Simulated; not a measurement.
# AuTe2 (P-3m1): an equation of state far from equilibrium

Method: DFT PBEsol, scalar-relativistic, plane waves, PAW.

### 1 The system as given

The structure is trigonal, space group P-3m1 (No. 164). Conventional cell: a = 4.156 Å, b = 4.156 Å, c = 5.080 Å, α = 90.00°, β = 90.00°, γ = 120.00°. Te (site symmetry 3m) has 3 Au at 2.81 Å and 3 Te at 3.22 Å as nearest neighbours. Au (site symmetry -3m) has 6 Te at 2.81 Å as nearest neighbours.

Structure file:

```
CELL_PARAMETERS angstrom
4.15630 0.00000 0.00000
-2.07815 3.59946 0.00000
0.00000 0.00000 5.07990
ATOMIC_POSITIONS crystal
Te 0.66667 0.33333 0.28918
Te 0.33333 0.66667 0.71082
Au 0.00000 0.00000 0.00000
```

This cell comes from an earlier session at PBEsol: 25.333 Å³/atom at 0.00 GPa, on a 12×12×8 mesh.

### 2 Volume × 0.96

input.yaml

```yaml
crystal:
  lattice:
    - [4.1001292644, 0.0, 0.0]
    - [-2.0500646322, 3.5508161018, 0.0]
    - [0.0, 0.0, 5.011242463]
  atoms:
    - { symbol: Te, position: [0.6666666667, 0.3333333333, 0.2891752558] }
    - { symbol: Te, position: [0.3333333333, 0.6666666667, 0.7108247442] }
    - { symbol: Au, position: [0.0, 0.0, 0.0] }
basis:
  ecutwfc: 420
  ecutrho_ratio: 4
kpoints:
  mp_grid: { grid: [12, 12, 8] }
hamiltonian:
  xc: pbesol
scf:
  occupations: { method: gaussian, width: 0.05 }
output:
  forces: true
  stress: true
  eigenvalues: true
relax:
  f_tol: 0.01
  max_steps: 40
  cell: { stress_tol: 0.1, fix: [volume] }
```

Started as:

```
dft run input.yaml --threads 1 --pin off --max-ram 2560MiB --backend cpu --events-out ev --progress --plain --runs-dir out
```

**Question.** How long does this run take on 1 thread of Arm Neoverse V2, shared host, and how much memory does it need?

About 64 s, with a peak of 0.51 GiB.
